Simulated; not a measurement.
# Ho2C: from a guess to a relaxed structure

Aim: relax a trial structure of Ho2C and see where it ends.

Method: DFT PBE, scalar-relativistic, plane waves, PAW; 4f electrons in the core of a trivalent norm-conserving potential.

## Step 1: The structure to begin with

Symmetry: P6/mmm, No. 191, hexagonal system. Conventional cell: a = 4.650 Å, b = 4.650 Å, c = 7.762 Å, α = 90.00°, β = 90.00°, γ = 120.00°. Ho (site symmetry -6m2) has 3 Ho at 2.68 Å and 6 C at 2.84 Å in its first shell of neighbours. Ho (site symmetry -6m2) is surrounded by 3 Ho at 2.68 Å. Around C (site symmetry 6mm) lie 1 C at 1.87 Å.

As a file:

```xyz
6
Lattice="4.6497 0.0000 0.0000 -2.3248 4.0267 0.0000 0.0000 0.0000 7.7621" Properties=species:S:1:pos:R:3 pbc="T T T"
Ho    0.0000    2.6845    0.0000
Ho    2.3248    1.3422    0.0000
Ho    0.0000    2.6845    3.8811
Ho    2.3248    1.3422    3.8811
C     0.0000    0.0000    0.9342
C     0.0000    0.0000    6.8280
```

The cell is invented: random cell by space group and Wyckoff sites (P6/mmm, No. 191). Its size is a rough estimate.

## Step 2: The guess as it stands, on a coarse mesh

Input file input.yaml:

```yaml
crystal:
  lattice:
    - [4.64968749, 0.0, 0.0]
    - [-2.32484374, 4.02674749, 0.0]
    - [0.0, 0.0, 7.76213931]
  atoms:
    - { symbol: Ho, position: [0.33333333, 0.66666667, 0.0] }
    - { symbol: Ho, position: [0.66666667, 0.33333333, 0.0] }
    - { symbol: Ho, position: [0.33333333, 0.66666667, 0.5] }
    - { symbol: Ho, position: [0.66666667, 0.33333333, 0.5] }
    - { symbol: C, position: [0.0, 0.0, 0.12035185] }
    - { symbol: C, position: [0.0, 0.0, 0.87964815] }
basis:
  ecutwfc: 690
kpoints:
  mp_grid: { grid: [6, 6, 2] }
hamiltonian:
  xc: pbe
  pseudopotentials:
    kind: paw
    paw: { Ho: "pseudopotentials/pbe/nc/lanthanide_3plus/Ho.nc.paw" }
scf:
  occupations: { method: gaussian, width: 0.1 }
  lower_state_search: "off"
output:
  forces: true
  stress: true
  eigenvalues: true
```

The run is started by

```bash
dft run input.yaml --threads 1 --pin off --max-ram 2560MiB --backend cpu --events-out ev --progress --plain --runs-dir out
```

What it wrote (excerpt; [...] marks lines left out):

```text
[...]
SCF converged after 10 iterations
Free energy (F): -5295.714638 eV
[...]
E sigma→0 (E₀):  -5295.695712 eV
Entropy (-TS):   -0.037852 eV (-6.309 meV/atom)
Fermi energy:    9.267587 eV
[...]
--- Forces (eV/Å), atoms counted from 1 ---
  atom   1  Ho    -0.00000000     0.00000000     0.00000000
  atom   2  Ho     0.00000000    -0.00000000     0.00000000
  atom   3  Ho     0.00000000     0.00000000     0.00000000
  atom   4  Ho    -0.00000000    -0.00000000     0.00000000
  atom   5  C      0.00000000     0.00000000    -2.79929618
  atom   6  C      0.00000000     0.00000000     2.79929618
[...]
--- Stress (GPa, compression-positive) ---
        2.609034       0.000000       0.000000
        0.000000       2.609034       0.000000
        0.000000       0.000000     -15.975498
  P = ⅓ Tr σ = -3.5858 GPa (-35.858 kbar)
--- Band table (eV; the first three rows and the last of 14) ---
[...]
```

It took 8.2 s on 1 thread of Arm Neoverse V2, shared host; peak memory 0.44 GiB.

Read-out: pressure -3.6 GPa, largest force 2.80 eV/Å, gap on this mesh none (metal). A guess like this is first relaxed loosely on the coarse mesh.

## Step 3: A loose first relaxation

Changes to input.yaml since step 2:

```diff
@@ -28 +28,6 @@
   eigenvalues: true
+relax:
+  adjacent_minimum: "off"
+  f_tol: 0.04
+  max_steps: 70
+  cell: { stress_tol: 0.4 }
```

The run is started by

```bash
dft run input.yaml --threads 1 --pin off --max-ram 2560MiB --backend cpu --events-out ev --progress --plain --runs-dir out
```

What it wrote:

```text
Warning: RAYON_NUM_THREADS=1 ignored (pool sized by the plan → 1); use --threads N
Ho: read from a norm-conserving record beside PAW files; such a site has no one-centre terms, and under a hybrid no exact exchange with its core (scaled_semilocal), whatever hamiltonian.pseudopotentials.frozen_core_exchange says
Engine: dft, aarch64-unknown-linux-gnu
Pseudopotentials: kind: paw
Pseudopotential: Ho, nc, valence charge 11, recommended cutoff 680.284656 eV (normal), <dir>
Pseudopotential: C, paw, valence charge 4, recommended cutoff 420 eV (normal), C.paw
Functional definition: PBE
  parameter kappa = 0.804
  parameter beta = 0.06672455060314922
  exchange = pbe_x(kappa = kappa, mu = beta*pi^2/3)
  correlation = pbe_c(beta = beta)
Crystal: 6 atoms, lattice volume = 145.331 Å³
Basis set: ecut = 690 eV, 5997 PW (Γ), exchange–correlation on 80×80×144 points (8 copies of the dense FFT grid, shifted against one another)
Bands: 32, of which v1, the nominal top of the filled ones, is band 26 counted from 1 (25 counted from 0)
Symmetry: 24 space group operations
Space group: P6/mmm (ITA 191), of the structure as read, at distance tolerance 5.3e-5 Å
k-points: 14 of 72
Non-local potential: Ho, projectors of the file, l = 0: 2, l = 1: 2, l = 2: 2, l = 3: 1
Non-local potential: C, projectors of the file, l = 0: 2, l = 1: 2, l = 2: 1
PAW form: soft (Blöchl's): semilocal exchange-correlation on the pseudo side does not see the compensation charge
PAW one-centre angular grid: C, 110 points (default); XC on 64 Gauss nodes
Initial density: superposition of atomic densities (chi_scale 0.1, normalization cell, long waves kept (reshape's long-wave potential 0.32 eV rms))
Initial wavefunctions: pseudopotential atomic-orbital guess
Functional: x = pbe(κ = 0.804, μ = 0.2195149727645171), c = pbe(β = 0.06672455060314922)
SCF iter   1: F=—  HF=-5298.993083 eV  |F-HF|=—  |Δ(HF+E_count)|=         —  Δρ=7.59e-2  dr2=5.07e1  ethr=3.10e-3  ⟨swp⟩=6.4  Hψ=2025  notcnv=0
preconditioner: auto → Kerker (q_TF=auto, 2.299 Å⁻¹)  [metal: Δε(μ)=0.086 eV  Ē_g=3.771 eV  σ=0.100 eV  W_gap=0.41  n_scr=34 (ndim 8)  ℏωp=13.8 eV  f_vac=0.000  D(μ)=8.42/eV (n_scr^D=96)]
SCF iter   2: F=—  HF=-5295.930704 eV  |F-HF|=—  |Δ(HF+E_count)|=    3.06e0  Δρ=2.28e-2  dr2=2.46e0  ethr=3.10e-3  ⟨swp⟩=3.9  Hψ=923  notcnv=0  defer=12
SCF iter   3: F=—  HF=-5295.735686 eV  |F-HF|=—  |Δ(HF+E_count)|=   1.95e-1  Δρ=9.14e-3  dr2=1.99e-1  ethr=3.10e-3  ⟨swp⟩=2.1  Hψ=633  notcnv=0  defer=2
SCF iter   4: F=—  HF=-5295.719602 eV  |F-HF|=—  |Δ(HF+E_count)|=   1.61e-2  Δρ=3.42e-3  dr2=8.00e-2  ethr=3.82e-4  ⟨swp⟩=2.5  Hψ=708  notcnv=0  defer=4
SCF iter   5: F=—  HF=-5295.714033 eV  |F-HF|=—  |Δ(HF+E_count)|=   5.57e-3  Δρ=6.87e-4  dr2=1.25e-3  ethr=1.54e-4  ⟨swp⟩=1.3  Hψ=449  notcnv=0  defer=4
SCF iter   6: F=—  HF=-5295.714525 eV  |F-HF|=—  |Δ(HF+E_count)|=   4.93e-4  Δρ=2.58e-4  dr2=1.80e-4  ethr=2.40e-6  ⟨swp⟩=2.6  Hψ=862  notcnv=0  defer=4
SCF iter   7: F=—  HF=-5295.714516 eV  |F-HF|=—  |Δ(HF+E_count)|=   9.40e-6  Δρ=1.06e-4  dr2=3.80e-5  ethr=3.47e-7  ⟨swp⟩=2.1  Hψ=710  notcnv=0  defer=4
SCF iter   8: F=—  HF=-5295.714640 eV  |F-HF|=—  |Δ(HF+E_count)|=   1.24e-4  Δρ=8.02e-5  dr2=1.83e-5  ethr=7.30e-8  ⟨swp⟩=2.4  Hψ=689  notcnv=0  defer=3
SCF iter   9: F=—  HF=-5295.714638 eV  |F-HF|=—  |Δ(HF+E_count)|=   2.24e-6  Δρ=1.17e-5  dr2=6.13e-7  ethr=3.52e-8  ⟨swp⟩=2.0  Hψ=581  notcnv=0  defer=3
SCF iter  10: F=-5295.714638 eV  HF=-5295.714638 eV  |F-HF|=1.67e-8  |Δ(HF+E_count)|=   2.67e-8  Δρ=3.90e-6  dr2=5.22e-8  ethr=1.92e-10  ⟨swp⟩=11.1  Hψ=2657  notcnv=0
the search or the solves at the SCF's close seem to have found levels that the self-consistency loop had missed (the run counts 1). By its estimate they hold under 1e-12 electrons; where the run keeps them, the occupations were computed again with them
SCF 1 converged in 10 iterations: F = -5295.714638 eV  dr2 = 5.22e-8
relax step   1: F+E_penalty+E_count = -5295.71463775 eV  Δ(F+E_penalty+E_count) = +0.000e0 eV  max|allowed force component| = 2.799e0 eV/Å  Δτ_max = 0.0000 Å  P = -3.586 GPa  Ω = 145.331 Å³  (10 SCF iters, dr2 threshold 1.00e-7 eV, accepted)
Crystal: 6 atoms, lattice volume = 140.741 Å³
Basis set: ecut = 690 eV, 5785 PW (Γ), exchange–correlation on 80×80×144 points (8 copies of the dense FFT grid, shifted against one another)
Initial density: handed on by an earlier stage of this run
Initial wavefunctions: those handed on with the density
iter 1 solved again at ethr=5.38e-4 eV; its pass at ethr=3.10e-3 eV (dr2=2.80e-1 eV) is discarded
SCF iter   1: F=—  HF=-5296.853496 eV  |F-HF|=—  |Δ(HF+E_count)|=         —  Δρ=1.03e-2  dr2=2.81e-1  ethr=5.38e-4  ⟨swp⟩=1.4  Hψ=2907  notcnv=0
preconditioner: auto → Kerker (q_TF=auto, 2.311 Å⁻¹)  [metal: Δε(μ)=0.093 eV  Ē_g=4.227 eV  σ=0.100 eV  W_gap=0.49  n_scr=34 (ndim 8)  ℏωp=14.0 eV  f_vac=0.000  D(μ)=4.05/eV (n_scr^D=22)]
SCF iter   2: F=—  HF=-5296.814585 eV  |F-HF|=—  |Δ(HF+E_count)|=   3.89e-2  Δρ=5.74e-3  dr2=6.18e-2  ethr=5.38e-4  ⟨swp⟩=1.9  Hψ=533  notcnv=0
SCF iter   3: F=—  HF=-5296.797168 eV  |F-HF|=—  |Δ(HF+E_count)|=   1.74e-2  Δρ=1.20e-3  dr2=6.07e-3  ethr=1.19e-4  ⟨swp⟩=2.0  Hψ=661  notcnv=0
SCF iter   4: F=—  HF=-5296.796235 eV  |F-HF|=—  |Δ(HF+E_count)|=   9.33e-4  Δρ=5.40e-4  dr2=6.04e-4  ethr=1.17e-5  ⟨swp⟩=2.1  Hψ=583  notcnv=0
SCF iter   5: F=—  HF=-5296.796203 eV  |F-HF|=—  |Δ(HF+E_count)|=   3.13e-5  Δρ=2.98e-4  dr2=2.48e-4  ethr=1.16e-6  ⟨swp⟩=2.1  Hψ=688  notcnv=0
SCF iter   6: F=—  HF=-5296.796308 eV  |F-HF|=—  |Δ(HF+E_count)|=   1.05e-4  Δρ=5.61e-5  dr2=1.30e-5  ethr=4.78e-7  ⟨swp⟩=2.0  Hψ=620  notcnv=0
SCF iter   7: F=—  HF=-5296.796307 eV  |F-HF|=—  |Δ(HF+E_count)|=   1.11e-6  Δρ=1.61e-5  dr2=9.87e-7  ethr=2.50e-8  ⟨swp⟩=2.1  Hψ=689  notcnv=0
SCF iter   8: F=-5296.796307 eV  HF=-5296.796307 eV  |F-HF|=2.80e-9  |Δ(HF+E_count)|=   2.36e-8  Δρ=4.04e-6  dr2=3.55e-8  ethr=1.15e-9  ⟨swp⟩=9.6  Hψ=2436  notcnv=0
SCF 2 converged in 8 iterations: F = -5296.796307 eV  dr2 = 3.55e-8
relax step   2: F+E_penalty+E_count = -5296.79630686 eV  Δ(F+E_penalty+E_count) = -1.082e0 eV  max|allowed force component| = 3.451e0 eV/Å  Δτ_max = 0.0464 Å  P = -3.666 GPa  Ω = 140.741 Å³  energy of the carried Pulay correction = +2.148e-4 eV  (8 SCF iters, dr2 threshold 6.00e-7 eV, accepted)
Crystal: 6 atoms, lattice volume = 136.097 Å³
Basis set: ecut = 690 eV, 5567 PW (Γ), exchange–correlation on 80×80×144 points (8 copies of the dense FFT grid, shifted against one another)
iter 1 solved again at ethr=4.62e-4 eV; its pass at ethr=3.10e-3 eV (dr2=2.40e-1 eV) is discarded
SCF iter   1: F=—  HF=-5297.801491 eV  |F-HF|=—  |Δ(HF+E_count)|=         —  Δρ=1.01e-2  dr2=2.43e-1  ethr=4.62e-4  ⟨swp⟩=1.6  Hψ=2975  notcnv=0
preconditioner: auto → Kerker (q_TF=auto, 2.324 Å⁻¹)  [metal: Δε(μ)=0.026 eV  Ē_g=4.381 eV  σ=0.100 eV  W_gap=0.15  n_scr=22 (ndim 8)  ℏωp=14.2 eV  f_vac=0.000  D(μ)=6.40/eV (n_scr^D=54)]
SCF iter   2: F=—  HF=-5297.759230 eV  |F-HF|=—  |Δ(HF+E_count)|=   4.23e-2  Δρ=5.67e-3  dr2=6.66e-2  ethr=4.62e-4  ⟨swp⟩=1.9  Hψ=548  notcnv=0
SCF iter   3: F=—  HF=-5297.741149 eV  |F-HF|=—  |Δ(HF+E_count)|=   1.81e-2  Δρ=1.43e-3  dr2=7.54e-3  ethr=1.28e-4  ⟨swp⟩=2.1  Hψ=593  notcnv=0
SCF iter   4: F=—  HF=-5297.740146 eV  |F-HF|=—  |Δ(HF+E_count)|=   1.00e-3  Δρ=5.49e-4  dr2=4.98e-4  ethr=1.45e-5  ⟨swp⟩=2.1  Hψ=571  notcnv=0
SCF iter   5: F=—  HF=-5297.740235 eV  |F-HF|=—  |Δ(HF+E_count)|=   8.90e-5  Δρ=2.04e-4  dr2=1.76e-4  ethr=9.57e-7  ⟨swp⟩=2.1  Hψ=708  notcnv=0
SCF iter   6: F=—  HF=-5297.740220 eV  |F-HF|=—  |Δ(HF+E_count)|=   1.51e-5  Δρ=5.96e-5  dr2=9.77e-6  ethr=3.39e-7  ⟨swp⟩=1.8  Hψ=535  notcnv=0
SCF iter   7: F=—  HF=-5297.740221 eV  |F-HF|=—  |Δ(HF+E_count)|=   1.06e-6  Δρ=1.80e-5  dr2=9.70e-7  ethr=1.88e-8  ⟨swp⟩=2.0  Hψ=697  notcnv=0
SCF iter   8: F=-5297.740221 eV  HF=-5297.740221 eV  |F-HF|=2.35e-9  |Δ(HF+E_count)|=   1.84e-8  Δρ=3.44e-6  dr2=1.32e-8  ethr=1.15e-9  ⟨swp⟩=9.3  Hψ=2507  notcnv=0
SCF 3 converged in 8 iterations: F = -5297.740221 eV  dr2 = 1.32e-8
relax step   3: F+E_penalty+E_count = -5297.74022093 eV  Δ(F+E_penalty+E_count) = -9.439e-1 eV  max|allowed force component| = 3.473e0 eV/Å  Δτ_max = 0.0220 Å  P = -2.801 GPa  Ω = 136.097 Å³  energy of the carried Pulay correction = +4.392e-4 eV  (8 SCF iters, dr2 threshold 6.00e-7 eV, accepted)
[... from here on, the SCF cycles and remarks between the steps are left out ...]
relax step   4: F+E_penalty+E_count = -5297.45172070 eV  Δ(F+E_penalty+E_count) = +2.885e-1 eV  max|allowed force component| = 1.563e1 eV/Å  Δτ_max = 0.1913 Å  P = +10.055 GPa  Ω = 132.345 Å³  energy of the carried Pulay correction = +6.261e-4 eV  (8 SCF iters, dr2 threshold 6.00e-7 eV, rejected (line search))
relax step   5: F+E_penalty+E_count = -5298.26356056 eV  Δ(F+E_penalty+E_count) = -5.233e-1 eV  max|allowed force component| = 2.967e0 eV/Å  Δτ_max = 0.0227 Å  P = -1.902 GPa  Ω = 134.963 Å³  energy of the carried Pulay correction = +4.952e-4 eV  (10 SCF iters, accepted)
relax step   6: F+E_penalty+E_count = -5298.73554869 eV  Δ(F+E_penalty+E_count) = -4.720e-1 eV  max|allowed force component| = 7.940e-2 eV/Å  Δτ_max = 0.0506 Å  P = +0.728 GPa  Ω = 133.618 Å³  energy of the carried Pulay correction = +5.621e-4 eV  (7 SCF iters, dr2 threshold 6.00e-7 eV, accepted)
relax step   7: F+E_penalty+E_count = -5299.06875412 eV  Δ(F+E_penalty+E_count) = -3.332e-1 eV  max|allowed force component| = 5.194e-1 eV/Å  Δτ_max = 0.0211 Å  P = +0.521 GPa  Ω = 135.683 Å³  energy of the carried Pulay correction = +4.596e-4 eV  (8 SCF iters, dr2 threshold 6.00e-7 eV, accepted)
relax step   8: F+E_penalty+E_count = -5299.25704377 eV  Δ(F+E_penalty+E_count) = -1.883e-1 eV  max|allowed force component| = 4.532e-1 eV/Å  Δτ_max = 0.0643 Å  P = +1.045 GPa  Ω = 133.260 Å³  energy of the carried Pulay correction = +5.801e-4 eV  (8 SCF iters, dr2 threshold 6.00e-7 eV, accepted)
relax step   9: F+E_penalty+E_count = -5299.29003247 eV  Δ(F+E_penalty+E_count) = -3.299e-2 eV  max|allowed force component| = 2.893e-1 eV/Å  Δτ_max = 0.0110 Å  P = -0.041 GPa  Ω = 139.911 Å³  energy of the carried Pulay correction = +2.544e-4 eV  (7 SCF iters, dr2 threshold 6.00e-7 eV, accepted)
relax step  10: F+E_penalty+E_count = -5299.29151539 eV  Δ(F+E_penalty+E_count) = -1.483e-3 eV  max|allowed force component| = 1.088e-1 eV/Å  Δτ_max = 0.0136 Å  P = -0.081 GPa  Ω = 140.916 Å³  energy of the carried Pulay correction = +2.065e-4 eV  (6 SCF iters, dr2 threshold 6.00e-7 eV, accepted)
relax step  11: F+E_penalty+E_count = -5299.29259140 eV  Δ(F+E_penalty+E_count) = -1.076e-3 eV  max|allowed force component| = 2.951e-2 eV/Å  Δτ_max = 0.0049 Å  P = +0.032 GPa  Ω = 140.300 Å³  energy of the carried Pulay correction = +2.358e-4 eV  (6 SCF iters, dr2 threshold 6.00e-7 eV, accepted)
Basis set: ecut = 690 eV, 5653 PW (Γ), exchange–correlation on 90×90×108 points (8 copies of the dense FFT grid, shifted against one another)
Initial wavefunctions: pseudopotential atomic-orbital guess (no wavefunctions were taken with the density)
iter 1 solved again at ethr=2.69e-6 eV; its pass at ethr=3.10e-3 eV (dr2=1.40e-3 eV) is discarded
SCF iter   1: F=—  HF=-5299.308770 eV  |F-HF|=—  |Δ(HF+E_count)|=         —  Δρ=5.33e-4  dr2=3.14e-5  ethr=2.69e-6  ⟨swp⟩=3.6  Hψ=3364  notcnv=0
preconditioner: auto → Kerker (q_TF=auto, 2.312 Å⁻¹)  [metal: Δε(μ)=0.050 eV  Ē_g=3.359 eV  σ=0.100 eV  W_gap=0.27  n_scr=22 (ndim 8)  ℏωp=13.3 eV  f_vac=0.003  D(μ)=6.49/eV (n_scr^D=58)]
SCF iter   2: F=—  HF=-5299.308838 eV  |F-HF|=—  |Δ(HF+E_count)|=   6.78e-5  Δρ=2.79e-4  dr2=8.49e-6  ethr=6.04e-8  ⟨swp⟩=2.6  Hψ=839  notcnv=0
SCF iter   3: F=—  HF=-5299.308863 eV  |F-HF|=—  |Δ(HF+E_count)|=   2.53e-5  Δρ=6.92e-6  dr2=4.78e-8  ethr=1.63e-8  ⟨swp⟩=2.1  Hψ=797  notcnv=0
SCF iter   4: F=—  HF=-5299.308849 eV  |F-HF|=—  |Δ(HF+E_count)|=   1.39e-5  Δρ=2.45e-6  dr2=1.16e-8  ethr=7.38e-12  ⟨swp⟩=11.4  Hψ=2736  notcnv=0
SCF iter   5: F=-5299.308849 eV  HF=-5299.308849 eV  |F-HF|=1.29e-9  |Δ(HF+E_count)|=   3.89e-9  Δρ=1.34e-6  dr2=3.61e-9  ethr=7.38e-12  ⟨swp⟩=5.2  Hψ=1700  notcnv=0
SCF 12 converged in 5 iterations: F = -5299.308849 eV  dr2 = 3.61e-9
relax step  12: F+E_penalty+E_count = -5299.30884917 eV  Δ(F+E_penalty+E_count) = -1.626e-2 eV  max|allowed force component| = 2.912e-2 eV/Å  Δτ_max = 0.0000 Å  P = +0.238 GPa  Ω = 140.300 Å³  stress off target by 3.14e-1 GPa  SCF on the basis re-selected at this cell (its energy is not comparable with the rows above)  (5 SCF iters)
basis re-selected at this cell: Δ(F+E_penalty+E_count) = -1.626e-2 eV, ΔP = +0.206 GPa vs the last step (what re-selecting the basis moved, of the pressure what is left beyond the Pulay correction that the steps carried, after the strain that the cell walked since its last selection, with what the two solves' SCF thresholds leave and, on support functions, any second-order correction that the steps lacked; it is no measure of the basis error at this ecutwfc). The dense FFT grid was sized anew with the basis: this SCF ran on 45×45×54 points, the steps before it on 40×40×72, so part of this shift can come from that change (see relax.cell in the input reference). This SCF's stress stands 3.14e-1 GPa from its target on what of the cell is left free (relax.cell.stress_tol is 4.00e-1 GPa) and its largest allowed force component is 2.91e-2 eV/Å (relax.f_tol is 4.00e-2 eV/Å): within both
SCF converged after 5 iterations
Free energy (F): -5299.308849 eV
Harris-Foulkes:  -5299.308849 eV  (|F-HF|=1.29e-9)
Internal energy: -5299.276404 eV  (E = F + TS)
E sigma→0 (E₀):  -5299.292627 eV
Entropy (-TS):   -0.032445 eV (-5.407 meV/atom)
Fermi energy:    9.864005 eV
--- Per-component energies (eV) ---
  E_band       = -536.914834
  E_kinetic    = 1358.638087
  E_local      = -2701.407255  (includes V_loc(G=0)·N_el)
  E_nonlocal   = 112.360295
  E_hartree    = 818.755632
  E_xc         = -1300.928558
  E_vxc        = -932.825925  (∫ρ·V_xc dr)
  E_paw        = -196.786588  (= ΣΔE_a)
  E_vpaw       = -11.190655  (= ΣTr[D̂ρ^β])
  E_aug_tail   = 0.000001  (compensation charges beyond the density's cutoff)
  E_ewald      = -3389.908020
  E_smearing   = -0.032445  (= −TS)
  E_closure    = 0.000000  (closes the sum)
  Σ components = -5299.308849   (vs F -5299.308849, Δ=0.00e0)
--- Forces (eV/Å), atoms counted from 1 ---
  atom   1  Ho     0.00000000    -0.00000000    -0.00000000
  atom   2  Ho    -0.00000000     0.00000000     0.00000000
  atom   3  Ho     0.00000000    -0.00000000     0.00000000
  atom   4  Ho     0.00000000     0.00000000    -0.00000000
  atom   5  C      0.00000000    -0.00000000     0.02912201
  atom   6  C     -0.00000000     0.00000000    -0.02912201
  max |Σ_I F_I| component: 9.25e-18 eV/Å
--- Stress (GPa, compression-positive) ---
        0.313675       0.000000      -0.000000
        0.000000       0.313675       0.000000
       -0.000000       0.000000       0.085306
  P = ⅓ Tr σ = 0.2376 GPa (2.376 kbar)
--- Band table (eV; the first three rows and the last of 14) ---
  k-point 0: bands = ["-39.5991", "-39.4811", "-39.4215", "-39.3083", "-15.0623", "-14.9388", "-14.9388", "-14.7528", "-14.7524", "-14.7524", "-14.0279", "-14.0279", "-13.8838", "-13.8838", "-13.6928", "-13.4952", "-4.6439", "4.3683", "5.0588", "5.5416", "5.5416", "8.6332", "8.6440", "8.6440", "9.0741", "9.7635", "10.0096", "10.5009", "10.5009", "11.0155", "11.0155", "11.3344"]
  k-point 1: bands = ["-39.5542", "-39.5267", "-39.3792", "-39.3513", "-14.8554", "-14.8554", "-14.8384", "-14.8384", "-14.4306", "-14.4000", "-14.1692", "-14.1401", "-13.9686", "-13.9686", "-13.9445", "-13.9445", "-4.6365", "3.8997", "5.5613", "5.5613", "6.4553", "8.0134", "9.7676", "9.9307", "9.9307", "9.9656", "9.9656", "10.0727", "10.0727", "10.8870", "11.0038", "12.4577"]
  k-point 2: bands = ["-39.5888", "-39.4710", "-39.4321", "-39.3187", "-15.0443", "-14.9605", "-14.8978", "-14.7720", "-14.7714", "-14.7122", "-14.0750", "-14.0025", "-13.9281", "-13.8610", "-13.6813", "-13.5071", "-4.6114", "4.3251", "4.8745", "5.6023", "5.8212", "8.3687", "8.5434", "8.5497", "9.2090", "9.4327", "10.4137", "10.6602", "10.6751", "11.0160", "11.1752", "11.3664"]
  k-point 13: bands = ["-39.4674", "-39.4674", "-39.4397", "-39.4397", "-14.9854", "-14.9515", "-14.4255", "-14.4255", "-14.4055", "-14.4055", "-14.2951", "-14.2951", "-14.2671", "-14.2671", "-13.8306", "-13.8142", "-4.5269", "4.0520", "5.5211", "5.5211", "6.9998", "8.4672", "8.4672", "9.4049", "9.6713", "9.7150", "9.7150", "10.4310", "10.8650", "10.8650", "10.9541", "11.0587"]
--- Relaxed structure (11 steps of the walk, 10 accepted, 1 SCFs on fresh bases) ---
  F+E_penalty+E_count = -5299.30884917 eV   max|allowed force component| = 2.912e-2 eV/Å   (the final SCF, on the basis selected at the relaxed cell)
  cell:  # Å, volume = 140.3001 Å³
    - [5.194033604737475, -3.224707859554013e-9, 0.0]
    - [-2.5970167995760582, 4.49816505142507, 0.0]
    - [0.0, 0.0, 6.005066163952949]
  atoms:
    - { symbol: Ho, position: [0.3333333333333332, 0.6666666666666665, 0.0] }
    - { symbol: Ho, position: [0.6666666666666665, 0.33333333333333326, 0.0] }
    - { symbol: Ho, position: [0.3333333333333332, 0.6666666666666665, 0.5] }
    - { symbol: Ho, position: [0.6666666666666665, 0.33333333333333326, 0.5] }
    - { symbol: C, position: [1.0026039791719678e-34, 1.5278525053556632e-35, 0.11054971559822051] }
    - { symbol: C, position: [-6.31879686205829e-36, -9.432828467403569e-35, 0.8894502844017793] }
```

Wall time 85 s (1 thread of Arm Neoverse V2, shared host); peak memory 0.46 GiB.

Relaxation path:

| step | energy from step 1 (eV/cell) | largest force component (eV/Å) | pressure (GPa) | volume (Å³) |
| --- | --- | --- | --- | --- |
| 1 | 0.0000 | 2.7992 | -3.59 | 145.33 |
| 2 | -1.0817 | 3.4506 | -3.67 | 140.74 |
| 3 | -2.0256 | 3.4734 | -2.80 | 136.10 |
| 4 | -1.7371 | 15.6316 | 10.05 | 132.35 |
| 5 | -2.5489 | 2.9667 | -1.90 | 134.96 |
| 6 | -3.0209 | 0.0794 | 0.73 | 133.62 |
| 7 | -3.3541 | 0.5194 | 0.52 | 135.68 |
| 8 | -3.5424 | 0.4532 | 1.05 | 133.26 |
| 9 | -3.5754 | 0.2893 | -0.04 | 139.91 |
| 10 | -3.5769 | 0.1088 | -0.08 | 140.92 |
| 11 | -3.5780 | 0.0295 | 0.03 | 140.30 |
| 12 | -3.5942 | 0.0291 | 0.24 | 140.30 |

Step 1 is the start. Step 12 repeats the geometry before it on a plane-wave basis chosen anew for that cell, so its energy need not be comparable with the rows above. Step 4 was tried and not accepted.

|  | before | after | change |
| --- | --- | --- | --- |
| a (Å) | 4.650 | 5.194 | +11.7 % |
| b (Å) | 4.650 | 5.194 | +11.7 % |
| c (Å) | 7.762 | 6.005 | -22.6 % |
| volume (Å³/atom) | 24.22 | 23.38 | -3.5 % |
| shortest distance (Å) | 1.868 | 1.328 | -28.9 % |
| space group (0.01 Å) | P6/mmm | P6/mmm | same |

The run keeps the 24 symmetry operations of the start, so it could not have lowered the symmetry.

(Continued in part 2 of 3.)
